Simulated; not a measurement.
**ZrNbN2: a trial structure relaxed**

Aim: relax a trial structure of ZrNbN2 and see where it ends.

Method: DFT PBE, scalar-relativistic, plane waves, PAW.

1 further run of the same task is left out (set aside as unsound or not needed).

### 1 The system as given

The structure is hexagonal, space group P-6m2 (No. 187). Conventional cell: a = 3.482 Å, b = 3.482 Å, c = 4.959 Å, α = 90.00°, β = 90.00°, γ = 120.00°. Around Zr (site symmetry -6m2) lie 2 N at 1.90 Å and 3 Nb at 2.01 Å. Nb (site symmetry -6m2) has 3 Zr at 2.01 Å as nearest neighbours. Around N (site symmetry 3m) lie 1 N at 1.16 Å.

Coordinates:

```cif
data_structure
_symmetry_space_group_name_H-M 'P 1'
_symmetry_Int_Tables_number 1
_cell_length_a 3.4817
_cell_length_b 3.4817
_cell_length_c 4.9588
_cell_angle_alpha 90.000
_cell_angle_beta 90.000
_cell_angle_gamma 120.000
_cell_volume 52.06
loop_
_atom_site_label
_atom_site_type_symbol
_atom_site_fract_x
_atom_site_fract_y
_atom_site_fract_z
_atom_site_occupancy
Zr1 Zr 0.66667 0.33333 0.50000 1
Nb1 Nb 0.33333 0.66667 0.50000 1
N1 N 0.66667 0.33333 0.88331 1
N2 N 0.66667 0.33333 0.11669 1
```

A structure generator made this guess: random cell by space group and Wyckoff sites (P-6m2, No. 187). The dimensions are guesses.

### 2 Probe: one point on a coarse mesh

Contents of input.yaml:

```yaml
crystal:
  lattice:
    - [3.48169828, 0.0, 0.0]
    - [-1.74084914, 3.01523916, 0.0]
    - [0.0, 0.0, 4.95882558]
  atoms:
    - { symbol: Zr, position: [0.66666667, 0.33333333, 0.5] }
    - { symbol: Nb, position: [0.33333333, 0.66666667, 0.5] }
    - { symbol: "N", position: [0.66666667, 0.33333333, 0.88331367] }
    - { symbol: "N", position: [0.66666667, 0.33333333, 0.11668633] }
basis:
  ecutwfc: 420
kpoints:
  mp_grid: { grid: [6, 6, 4] }
hamiltonian:
  xc: pbe
scf:
  occupations: { method: gaussian, width: 0.1 }
  lower_state_search: "off"
output:
  forces: true
  stress: true
  eigenvalues: true
```

Run with:

```sh
$ dft run input.yaml --threads 1 --pin off --max-ram 2560MiB --backend cpu --events-out ev --progress --plain --runs-dir out
```

The program printed (excerpt; [...] marks lines left out):

```text
[...]
SCF converged after 8 iterations
Free energy (F): -9490.476341 eV
[...]
E sigma→0 (E₀):  -9490.466049 eV
Entropy (-TS):   -0.020584 eV (-5.146 meV/atom)
Fermi energy:    15.114433 eV
[...]
--- Forces (eV/Å), atoms counted from 1 ---
  atom   1  Zr    -0.00000000    -0.00000000     0.00000000
  atom   2  Nb     0.00000000     0.00000000     0.00000000
  atom   3  N      0.00000000     0.00000000     3.57005102
  atom   4  N      0.00000000     0.00000000    -3.57005102
[...]
--- Stress (GPa, compression-positive) ---
      121.751695       0.000000       0.000000
        0.000000     121.751695       0.000000
        0.000000       0.000000      97.175278
  P = ⅓ Tr σ = 113.5596 GPa (1135.596 kbar)
--- Band table (eV; the first three rows and the last of 21) ---
  k-point 0: bands = ["-40.5482", "-32.2654", "-18.4942", "-18.4942", "-16.4296", "-11.3492", "-10.1516", "-10.1516", "-8.3060", "5.1416", "5.2891", "8.0152", "8.0152", "11.5873", "11.5873", "12.0792", "15.6332", "16.6922", "16.6922", "17.1769", "17.1769", "20.1530"]
[...]
```

Wall time 3.2 s (1 thread of Intel Xeon Platinum 8375C at 2.90GHz (Ice Lake), shared host); peak memory 0.36 GiB.

The probe gives pressure 113.6 GPa, largest force 3.57 eV/Å, gap on this mesh none (metal). A guess like this is first relaxed loosely on the coarse mesh.

### 3 Rough relaxation on the coarse mesh

Edit input.yaml of step 2 so:

```diff
@@ -23 +23,6 @@
   eigenvalues: true
+relax:
+  adjacent_minimum: "off"
+  f_tol: 0.04
+  max_steps: 70
+  cell: { stress_tol: 0.4 }
```

Run with:

```sh
$ dft run input.yaml --threads 1 --pin off --max-ram 2560MiB --backend cpu --events-out ev --progress --plain --runs-dir out
```

The program printed:

```text
Warning: RAYON_NUM_THREADS=1 ignored (pool sized by the plan → 1); use --threads N
Engine: dft, x86_64-unknown-linux-gnu
Pseudopotentials: kind: paw
Pseudopotential: Zr, paw, valence charge 12, recommended cutoff 420 eV (normal), Zr.paw
Pseudopotential: Nb, paw, valence charge 13, recommended cutoff 420 eV (normal), Nb.paw
Pseudopotential: N, paw, valence charge 5, recommended cutoff 420 eV (normal), N.paw
Functional definition: PBE
  parameter kappa = 0.804
  parameter beta = 0.06672455060314922
  exchange = pbe_x(kappa = kappa, mu = beta*pi^2/3)
  correlation = pbe_c(beta = beta)
Crystal: 4 atoms, lattice volume = 52.059 Å³
Basis set: ecut = 420 eV, 1043 PW (Γ), exchange–correlation on 48×48×72 points (8 copies of the dense FFT grid, shifted against one another)
Bands: 22, of which v1, the nominal top of the filled ones, is band 18 counted from 1 (17 counted from 0)
Symmetry: 12 space group operations
Space group: P-6m2 (ITA 187), of the structure as read, at distance tolerance 3.7e-5 Å
k-points: 21 of 144 (time reversal used)
Non-local potential: Zr, projectors of the file, l = 0: 3, l = 1: 2, l = 2: 2, l = 3: 2
Non-local potential: Nb, projectors of the file, l = 0: 3, l = 1: 2, l = 2: 2, l = 3: 1
Non-local potential: N, projectors of the file, l = 0: 2, l = 1: 2, l = 2: 1
PAW form: soft (Blöchl's): semilocal exchange-correlation on the pseudo side does not see the compensation charge
PAW one-centre angular grid: Zr, 590 points (default); XC on 64 Gauss nodes
PAW one-centre angular grid: Nb, 590 points (default); XC on 64 Gauss nodes
PAW one-centre angular grid: N, 110 points (default); XC on 64 Gauss nodes
Initial density: superposition of atomic densities (neutral atoms: chi_scale 0, normalization atom), corrected by the library's trained network
Initial wavefunctions: pseudopotential atomic-orbital guess
Functional: x = pbe(κ = 0.804, μ = 0.2195149727645171), c = pbe(β = 0.06672455060314922)
SCF iter   1: F=—  HF=-9490.829292 eV  |F-HF|=—  |Δ(HF+E_count)|=         —  Δρ=5.27e-2  dr2=1.85e0  ethr=1.77e-3  ⟨swp⟩=5.8  Hψ=2139  notcnv=0
preconditioner: auto → LDOS  [insulator: Δε(μ)=0.216 eV  Ē_g=9.515 eV  σ=0.100 eV  W_gap=0.81  n_scr=22 (ndim 8)  ℏωp=22.4 eV  f_vac=0.085  D(μ)=1.33/eV (n_scr^D=8)  ε∞_Penn≈6.6  β→1.0]
SCF iter   2: F=—  HF=-9490.681236 eV  |F-HF|=—  |Δ(HF+E_count)|=   1.48e-1  Δρ=3.55e-2  dr2=1.10e0  ethr=1.77e-3  ⟨swp⟩=2.9  Hψ=1106  notcnv=0  defer=5
SCF iter   3: F=—  HF=-9490.476391 eV  |F-HF|=—  |Δ(HF+E_count)|=   2.05e-1  Δρ=6.58e-3  dr2=2.90e-2  ethr=1.77e-3  ⟨swp⟩=2.7  Hψ=999  notcnv=0  defer=6
SCF iter   4: F=—  HF=-9490.476260 eV  |F-HF|=—  |Δ(HF+E_count)|=   1.32e-4  Δρ=2.14e-3  dr2=2.13e-3  ethr=8.27e-5  ⟨swp⟩=1.2  Hψ=493  notcnv=0  defer=6
SCF iter   5: F=—  HF=-9490.476323 eV  |F-HF|=—  |Δ(HF+E_count)|=   6.30e-5  Δρ=6.09e-4  dr2=1.64e-4  ethr=6.08e-6  ⟨swp⟩=2.4  Hψ=707  notcnv=0  defer=6
SCF iter   6: F=—  HF=-9490.476313 eV  |F-HF|=—  |Δ(HF+E_count)|=   9.14e-6  Δρ=2.33e-4  dr2=2.40e-5  ethr=4.69e-7  ⟨swp⟩=2.1  Hψ=763  notcnv=0  defer=6
SCF iter   7: F=—  HF=-9490.476341 eV  |F-HF|=—  |Δ(HF+E_count)|=   2.73e-5  Δρ=5.14e-5  dr2=4.14e-7  ethr=6.86e-8  ⟨swp⟩=2.7  Hψ=819  notcnv=0  defer=6
SCF iter   8: F=-9490.476341 eV  HF=-9490.476341 eV  |F-HF|=8.55e-9  |Δ(HF+E_count)|=   5.12e-7  Δρ=1.16e-5  dr2=3.67e-8  ethr=2.86e-10  ⟨swp⟩=7.4  Hψ=2145  notcnv=0
SCF 1 converged in 8 iterations: F = -9490.476341 eV  dr2 = 3.67e-8
relax step   1: F+E_penalty+E_count = -9490.47634130 eV  Δ(F+E_penalty+E_count) = +0.000e0 eV  max|allowed force component| = 3.570e0 eV/Å  Δτ_max = 0.0000 Å  P = +113.560 GPa  Ω = 52.059 Å³  (8 SCF iters, dr2 threshold 1.00e-7 eV, accepted)
Crystal: 4 atoms, lattice volume = 59.097 Å³
Basis set: ecut = 420 eV, 1145 PW (Γ), exchange–correlation on 48×48×72 points (8 copies of the dense FFT grid, shifted against one another)
Initial density: handed on by an earlier stage of this run
Initial wavefunctions: those handed on with the density
SCF iter   1: F=—  HF=-9494.803622 eV  |F-HF|=—  |Δ(HF+E_count)|=         —  Δρ=3.42e-2  dr2=2.31e0  ethr=3.10e-3  ⟨swp⟩=6.7  Hψ=2069  notcnv=0
preconditioner: auto → LDOS  [metal: Δε(μ)=0.032 eV  Ē_g=7.221 eV  σ=0.100 eV  W_gap=0.18  n_scr=22 (ndim 8)  ℏωp=19.9 eV  f_vac=0.124  D(μ)=2.48/eV (n_scr^D=22)  β→1.0]
SCF iter   2: F=—  HF=-9494.414750 eV  |F-HF|=—  |Δ(HF+E_count)|=   3.89e-1  Δρ=1.34e-2  dr2=9.85e-2  ethr=3.10e-3  ⟨swp⟩=2.0  Hψ=856  notcnv=0  defer=5
SCF iter   3: F=—  HF=-9494.426393 eV  |F-HF|=—  |Δ(HF+E_count)|=   1.16e-2  Δρ=6.19e-3  dr2=1.86e-2  ethr=2.82e-4  ⟨swp⟩=2.0  Hψ=954  notcnv=0  defer=4
SCF iter   4: F=—  HF=-9494.421902 eV  |F-HF|=—  |Δ(HF+E_count)|=   4.49e-3  Δρ=1.22e-3  dr2=6.05e-4  ethr=5.33e-5  ⟨swp⟩=2.2  Hψ=828  notcnv=0  defer=4
SCF iter   5: F=—  HF=-9494.422387 eV  |F-HF|=—  |Δ(HF+E_count)|=   4.85e-4  Δρ=4.30e-4  dr2=9.31e-5  ethr=1.73e-6  ⟨swp⟩=2.0  Hψ=599  notcnv=0  defer=4
SCF iter   6: F=—  HF=-9494.422547 eV  |F-HF|=—  |Δ(HF+E_count)|=   1.61e-4  Δρ=1.23e-4  dr2=5.82e-6  ethr=2.66e-7  ⟨swp⟩=2.0  Hψ=653  notcnv=0  defer=4
SCF iter   7: F=—  HF=-9494.422549 eV  |F-HF|=—  |Δ(HF+E_count)|=   1.90e-6  Δρ=3.48e-5  dr2=5.10e-7  ethr=1.66e-8  ⟨swp⟩=2.0  Hψ=680  notcnv=0  defer=4
SCF iter   8: F=-9494.422549 eV  HF=-9494.422549 eV  |F-HF|=4.32e-9  |Δ(HF+E_count)|=   1.25e-7  Δρ=9.03e-6  dr2=2.74e-8  ethr=1.14e-9  ⟨swp⟩=5.8  Hψ=1980  notcnv=0
SCF 2 converged in 8 iterations: F = -9494.422549 eV  dr2 = 2.74e-8
relax step   2: F+E_penalty+E_count = -9494.42254927 eV  Δ(F+E_penalty+E_count) = -3.946e0 eV  max|allowed force component| = 1.459e0 eV/Å  Δτ_max = 0.0191 Å  P = +64.224 GPa  Ω = 59.097 Å³  energy of the carried Pulay correction = -1.908e-2 eV  (8 SCF iters, dr2 threshold 4.00e-7 eV, accepted)
Crystal: 4 atoms, lattice volume = 66.761 Å³
Basis set: ecut = 420 eV, 1289 PW (Γ), exchange–correlation on 48×48×72 points (8 copies of the dense FFT grid, shifted against one another)
SCF iter   1: F=—  HF=-9497.090936 eV  |F-HF|=—  |Δ(HF+E_count)|=         —  Δρ=3.11e-2  dr2=2.18e0  ethr=3.10e-3  ⟨swp⟩=7.0  Hψ=2107  notcnv=0
preconditioner: auto → LDOS  [metal: Δε(μ)=0.041 eV  Ē_g=6.708 eV  σ=0.100 eV  W_gap=0.22  n_scr=22 (ndim 8)  ℏωp=18.7 eV  f_vac=0.142  D(μ)=3.81/eV (n_scr^D=34)  β→1.0]
SCF iter   2: F=—  HF=-9496.759231 eV  |F-HF|=—  |Δ(HF+E_count)|=   3.32e-1  Δρ=9.84e-3  dr2=5.54e-2  ethr=3.10e-3  ⟨swp⟩=2.0  Hψ=766  notcnv=0  defer=3
SCF iter   3: F=—  HF=-9496.776906 eV  |F-HF|=—  |Δ(HF+E_count)|=   1.77e-2  Δρ=4.84e-3  dr2=1.70e-2  ethr=1.58e-4  ⟨swp⟩=2.0  Hψ=778  notcnv=0  defer=3
SCF iter   4: F=—  HF=-9496.773906 eV  |F-HF|=—  |Δ(HF+E_count)|=   3.00e-3  Δρ=2.04e-3  dr2=3.07e-3  ethr=4.85e-5  ⟨swp⟩=2.1  Hψ=656  notcnv=0  defer=3
SCF iter   5: F=—  HF=-9496.773789 eV  |F-HF|=—  |Δ(HF+E_count)|=   1.17e-4  Δρ=7.59e-4  dr2=3.50e-4  ethr=8.76e-6  ⟨swp⟩=1.4  Hψ=551  notcnv=0  defer=2
SCF iter   6: F=—  HF=-9496.773990 eV  |F-HF|=—  |Δ(HF+E_count)|=   2.01e-4  Δρ=2.33e-4  dr2=2.78e-5  ethr=1.00e-6  ⟨swp⟩=2.2  Hψ=612  notcnv=0  defer=2
SCF iter   7: F=—  HF=-9496.773994 eV  |F-HF|=—  |Δ(HF+E_count)|=   3.73e-6  Δρ=4.49e-5  dr2=1.21e-6  ethr=7.94e-8  ⟨swp⟩=2.0  Hψ=630  notcnv=0  defer=2
SCF iter   8: F=-9496.773994 eV  HF=-9496.773994 eV  |F-HF|=8.58e-8  |Δ(HF+E_count)|=   5.37e-8  Δρ=1.07e-5  dr2=1.19e-7  ethr=1.14e-9  ⟨swp⟩=5.7  Hψ=1931  notcnv=0
SCF 3 converged in 8 iterations: F = -9496.773994 eV  dr2 = 1.19e-7
relax step   3: F+E_penalty+E_count = -9496.77399370 eV  Δ(F+E_penalty+E_count) = -2.351e0 eV  max|allowed force component| = 3.524e-1 eV/Å  Δτ_max = 0.0163 Å  P = +33.559 GPa  Ω = 66.761 Å³  energy of the carried Pulay correction = -3.730e-2 eV  (8 SCF iters, dr2 threshold 4.00e-7 eV, accepted)
[... from here on, the SCF cycles and remarks between the steps are left out ...]
relax step   4: F+E_penalty+E_count = -9497.93508869 eV  Δ(F+E_penalty+E_count) = -1.161e0 eV  max|allowed force component| = 1.268e-1 eV/Å  Δτ_max = 0.0109 Å  P = +14.145 GPa  Ω = 74.458 Å³  energy of the carried Pulay correction = -5.342e-2 eV  (8 SCF iters, dr2 threshold 4.00e-7 eV, accepted)
relax step   5: F+E_penalty+E_count = -9498.30755413 eV  Δ(F+E_penalty+E_count) = -3.725e-1 eV  max|allowed force component| = 1.035e-1 eV/Å  Δτ_max = 0.0058 Å  P = +3.205 GPa  Ω = 81.221 Å³  energy of the carried Pulay correction = -6.609e-2 eV  (8 SCF iters, dr2 threshold 4.00e-7 eV, accepted)
relax step   6: F+E_penalty+E_count = -9498.35344402 eV  Δ(F+E_penalty+E_count) = -4.589e-2 eV  max|allowed force component| = 1.583e-1 eV/Å  Δτ_max = 0.0031 Å  P = +1.078 GPa  Ω = 84.065 Å³  energy of the carried Pulay correction = -7.106e-2 eV  (8 SCF iters, dr2 threshold 4.00e-7 eV, accepted)
relax step   7: F+E_penalty+E_count = -9498.34436201 eV  Δ(F+E_penalty+E_count) = +9.082e-3 eV  max|allowed force component| = 1.221e0 eV/Å  Δτ_max = 0.0048 Å  P = -0.953 GPa  Ω = 84.804 Å³  energy of the carried Pulay correction = -7.231e-2 eV  (7 SCF iters, dr2 threshold 4.00e-7 eV, rejected (line search))
relax step   8: F+E_penalty+E_count = -9498.35487528 eV  Δ(F+E_penalty+E_count) = -1.431e-3 eV  max|allowed force component| = 3.252e-2 eV/Å  Δτ_max = 0.0005 Å  P = +0.103 GPa  Ω = 84.792 Å³  energy of the carried Pulay correction = -7.230e-2 eV  (8 SCF iters, accepted)
relax step   9: F+E_penalty+E_count = -9498.98501646 eV  Δ(F+E_penalty+E_count) = -6.301e-1 eV  max|allowed force component| = 7.363e-2 eV/Å  Δτ_max = 0.0000 Å  P = +6.612 GPa  Ω = 84.792 Å³  stress off target by 8.00e0 GPa  SCF on the basis re-selected at this cell (its energy is not comparable with the rows above)  (9 SCF iters)
relax step  10: F+E_penalty+E_count = -9499.13683601 eV  Δ(F+E_penalty+E_count) = -1.518e-1 eV  max|allowed force component| = 3.860e-3 eV/Å  Δτ_max = 0.0032 Å  P = +4.582 GPa  Ω = 88.733 Å³  energy of the carried Pulay correction = -7.061e-3 eV  (8 SCF iters, dr2 threshold 4.00e-7 eV, accepted)
relax step  11: F+E_penalty+E_count = -9499.27958186 eV  Δ(F+E_penalty+E_count) = -1.427e-1 eV  max|allowed force component| = 5.534e-2 eV/Å  Δτ_max = 0.0023 Å  P = +2.345 GPa  Ω = 94.420 Å³  energy of the carried Pulay correction = -2.202e-2 eV  (8 SCF iters, dr2 threshold 4.00e-7 eV, accepted)
relax step  12: F+E_penalty+E_count = -9499.30693949 eV  Δ(F+E_penalty+E_count) = -2.736e-2 eV  max|allowed force component| = 1.020e-1 eV/Å  Δτ_max = 0.0003 Å  P = -0.868 GPa  Ω = 102.013 Å³  energy of the carried Pulay correction = -4.617e-2 eV  (8 SCF iters, dr2 threshold 4.00e-7 eV, accepted)
relax step  13: F+E_penalty+E_count = -9499.31975093 eV  Δ(F+E_penalty+E_count) = -1.281e-2 eV  max|allowed force component| = 4.808e-2 eV/Å  Δτ_max = 0.0010 Å  P = -0.028 GPa  Ω = 100.002 Å³  energy of the carried Pulay correction = -4.010e-2 eV  (7 SCF iters, dr2 threshold 4.00e-7 eV, accepted)
relax step  14: F+E_penalty+E_count = -9499.32004294 eV  Δ(F+E_penalty+E_count) = -2.920e-4 eV  max|allowed force component| = 2.856e-3 eV/Å  Δτ_max = 0.0006 Å  P = +0.016 GPa  Ω = 99.911 Å³  energy of the carried Pulay correction = -3.984e-2 eV  (5 SCF iters, dr2 threshold 1.45e-7 eV, accepted)
relax step  15: F+E_penalty+E_count = -9499.37255679 eV  Δ(F+E_penalty+E_count) = -5.251e-2 eV  max|allowed force component| = 4.215e-3 eV/Å  Δτ_max = 0.0000 Å  P = +0.353 GPa  Ω = 99.911 Å³  stress off target by 5.07e-1 GPa  SCF on the basis re-selected at this cell (its energy is not comparable with the rows above)  (6 SCF iters)
relax step  16: F+E_penalty+E_count = -9499.37301838 eV  Δ(F+E_penalty+E_count) = -4.616e-4 eV  max|allowed force component| = 8.936e-3 eV/Å  Δτ_max = 0.0001 Å  P = +0.085 GPa  Ω = 100.763 Å³  energy of the carried Pulay correction = -1.141e-3 eV  (6 SCF iters, dr2 threshold 4.00e-7 eV, accepted)
iter 1 solved again at ethr=1.38e-7 eV; its pass at ethr=3.10e-3 eV (dr2=4.83e-5 eV) is discarded
SCF iter   1: F=—  HF=-9499.374251 eV  |F-HF|=—  |Δ(HF+E_count)|=         —  Δρ=3.99e-5  dr2=4.28e-7  ethr=1.38e-7  ⟨swp⟩=3.1  Hψ=3357  notcnv=0
preconditioner: auto → LDOS  [metal: Δε(μ)=0.013 eV  Ē_g=5.216 eV  σ=0.100 eV  W_gap=0.07  n_scr=22 (ndim 8)  ℏωp=15.3 eV  f_vac=0.181  D(μ)=5.36/eV (n_scr^D=52)  β→1.0]
SCF iter   2: F=—  HF=-9499.374108 eV  |F-HF|=—  |Δ(HF+E_count)|=   1.43e-4  Δρ=2.02e-5  dr2=4.79e-7  ethr=1.22e-9  ⟨swp⟩=2.6  Hψ=853  notcnv=0
SCF iter   3: F=—  HF=-9499.374107 eV  |F-HF|=—  |Δ(HF+E_count)|=   1.55e-7  Δρ=4.92e-6  dr2=9.38e-9  ethr=1.22e-9  ⟨swp⟩=2.0  Hψ=603  notcnv=0
SCF iter   4: F=-9499.374107 eV  HF=-9499.374107 eV  |F-HF|=3.64e-11  |Δ(HF+E_count)|=   9.80e-8  Δρ=1.53e-6  dr2=1.80e-9  ethr=7.31e-12  ⟨swp⟩=5.4  Hψ=1836  notcnv=0
SCF 17 converged in 4 iterations: F = -9499.374107 eV  dr2 = 1.80e-9
relax step  17: F+E_penalty+E_count = -9499.37410746 eV  Δ(F+E_penalty+E_count) = -1.089e-3 eV  max|allowed force component| = 9.136e-3 eV/Å  Δτ_max = 0.0000 Å  P = +0.088 GPa  Ω = 100.763 Å³  stress off target by 9.85e-2 GPa  SCF on the basis re-selected at this cell (its energy is not comparable with the rows above)  (4 SCF iters)
basis re-selected at this cell: Δ(F+E_penalty+E_count) = -1.089e-3 eV, ΔP = +0.003 GPa vs the last step (what re-selecting the basis moved, of the pressure what is left beyond the Pulay correction that the steps carried, after the strain that the cell walked since its last selection, with what the two solves' SCF thresholds leave and, on support functions, any second-order correction that the steps lacked; it is no measure of the basis error at this ecutwfc). This SCF's stress stands 9.85e-2 GPa from its target on what of the cell is left free (relax.cell.stress_tol is 4.00e-1 GPa) and its largest allowed force component is 9.14e-3 eV/Å (relax.f_tol is 4.00e-2 eV/Å): within both
SCF converged after 4 iterations
Free energy (F): -9499.374107 eV
Harris-Foulkes:  -9499.374107 eV  (|F-HF|=3.64e-11)
Internal energy: -9499.347316 eV  (E = F + TS)
E sigma→0 (E₀):  -9499.360712 eV
Entropy (-TS):   -0.026792 eV (-6.698 meV/atom)
Fermi energy:    6.119424 eV
--- Per-component energies (eV) ---
  E_band       = -446.453846
  E_kinetic    = 984.444013
  E_local      = -3214.689997  (includes V_loc(G=0)·N_el)
  E_nonlocal   = 300.426902
  E_hartree    = 1129.791799
  E_xc         = -450.729331
  E_vxc        = -547.559604  (∫ρ·V_xc dr)
  E_paw        = -6283.889613  (= ΣΔE_a)
  E_vpaw       = -228.658289  (= ΣTr[D̂ρ^β])
  E_aug_tail   = 0.000223  (compensation charges beyond the density's cutoff)
  E_ewald      = -1964.701312
  E_smearing   = -0.026792  (= −TS)
  E_closure    = 0.000000  (closes the sum)
  Σ components = -9499.374107   (vs F -9499.374107, Δ=0.00e0)
--- Forces (eV/Å), atoms counted from 1 ---
  atom   1  Zr     0.00000000    -0.00000000    -0.00000000
  atom   2  Nb    -0.00000000     0.00000000     0.00000000
  atom   3  N     -0.00000000    -0.00000000    -0.00913558
  atom   4  N      0.00000000    -0.00000000     0.00913558
  max |Σ_I F_I| component: 7.86e-17 eV/Å
--- Stress (GPa, compression-positive) ---
        0.098458       0.000000       0.000000
        0.000000       0.098458       0.000000
        0.000000       0.000000       0.068258
  P = ⅓ Tr σ = 0.0884 GPa (0.884 kbar)
--- Band table (eV; the first three rows and the last of 21) ---
  k-point 0: bands = ["-48.5696", "-41.6715", "-25.0821", "-24.6089", "-24.6089", "-19.9947", "-19.7686", "-19.7686", "-16.3489", "-3.7380", "-1.7183", "-0.4335", "-0.4335", "3.5428", "5.0561", "5.0561", "6.3205", "6.7820", "6.7820", "7.5654", "7.5654", "7.7488"]
  k-point 1: bands = ["-48.5696", "-41.6714", "-25.0823", "-24.6089", "-24.6089", "-20.0192", "-19.7684", "-19.7684", "-16.2823", "-4.4363", "-0.8273", "-0.5070", "-0.5070", "3.5851", "5.4746", "5.4746", "6.5190", "6.7179", "6.7179", "7.5072", "7.5072", "7.8727"]
  k-point 2: bands = ["-48.5696", "-41.6714", "-25.0824", "-24.6089", "-24.6089", "-20.0431", "-19.7682", "-19.7682", "-16.2156", "-4.9019", "-0.5766", "-0.5766", "-0.1482", "3.6226", "6.1025", "6.1025", "6.4622", "6.4622", "6.8310", "7.5360", "7.5360", "8.0551"]
  k-point 20: bands = ["-48.5656", "-41.6842", "-25.0770", "-24.6516", "-24.5191", "-20.0526", "-19.8681", "-19.6929", "-16.2091", "-4.8509", "-0.7475", "-0.7170", "-0.0707", "4.2086", "5.4886", "5.6850", "5.9707", "6.2919", "6.5861", "6.7378", "7.9236", "8.3991"]
--- Relaxed structure (14 steps of the walk, 13 accepted, 3 SCFs on fresh bases) ---
  F+E_penalty+E_count = -9499.37410746 eV   max|allowed force component| = 9.136e-3 eV/Å   (the final SCF, on the basis selected at the relaxed cell)
  cell:  # Å, volume = 100.7625 Å³
    - [4.5942442728869315, 1.2351741764835886e-16, -4.5719100469912294e-33]
    - [-2.2971221364434657, 3.978732251511249, -1.7706379275098385e-33]
    - [-6.511564949832439e-33, -6.671423336489539e-33, 5.51239257234833]
  atoms:
    - { symbol: Zr, position: [0.6666666666666666, 0.3333333333333333, 0.5000000000000001] }
    - { symbol: Nb, position: [0.33333333333333337, 0.6666666666666666, 0.5000000000000001] }
    - { symbol: N, position: [0.6666666666666666, 0.3333333333333333, 0.8941370196951175] }
    - { symbol: N, position: [0.6666666666666666, 0.3333333333333333, 0.10586298030488274] }
```

Run time: 80 s. Hardware: 1 thread of Intel Xeon Platinum 8375C at 2.90GHz (Ice Lake), shared host; peak memory 0.39 GiB.

Relaxation path:

| step | E - E(step 1) (eV/cell) | largest force component (eV/Å) | pressure (GPa) | volume (Å³) |
| --- | --- | --- | --- | --- |
| 1 | 0.0000 | 3.5700 | 113.56 | 52.06 |
| 2 | -3.9462 | 1.4594 | 64.22 | 59.10 |
| 3 | -6.2977 | 0.3524 | 33.56 | 66.76 |
| 4 | -7.4587 | 0.1268 | 14.14 | 74.46 |
| 5 | -7.8312 | 0.1035 | 3.20 | 81.22 |
| 6 | -7.8771 | 0.1583 | 1.08 | 84.06 |
| 7 | -7.8680 | 1.2207 | -0.95 | 84.80 |
| 8 | -7.8785 | 0.0325 | 0.10 | 84.79 |
| 9 | -8.5087 | 0.0736 | 6.61 | 84.79 |
| 10 | -8.6605 | 0.0039 | 4.58 | 88.73 |
| 11 | -8.8032 | 0.0553 | 2.35 | 94.42 |
| 12 | -8.8306 | 0.1020 | -0.87 | 102.01 |
| 13 | -8.8434 | 0.0481 | -0.03 | 100.00 |
| 14 | -8.8437 | 0.0029 | 0.02 | 99.91 |
| 15 | -8.8962 | 0.0042 | 0.35 | 99.91 |
| 16 | -8.8967 | 0.0089 | 0.08 | 100.76 |
| 17 | -8.8978 | 0.0091 | 0.09 | 100.76 |

Step 1 is the start. Steps 9, 15, 17 each repeat the geometry before them on a plane-wave basis chosen anew, so the energy can jump there without any move. Step 7 was tried and not accepted.

|  | before | after | change |
| --- | --- | --- | --- |
| a (Å) | 3.482 | 4.594 | +32.0 % |
| b (Å) | 3.482 | 4.594 | +32.0 % |
| c (Å) | 4.959 | 5.512 | +11.2 % |
| volume (Å³/atom) | 13.01 | 25.19 | +93.6 % |
| shortest distance (Å) | 1.157 | 1.167 | +0.9 % |
| space group (0.01 Å) | P-6m2 | P-6m2 | same |

Forces and stress were held to the start's 12 operations: a distortion of lower symmetry was not tested.

[end of part 1 of 2]
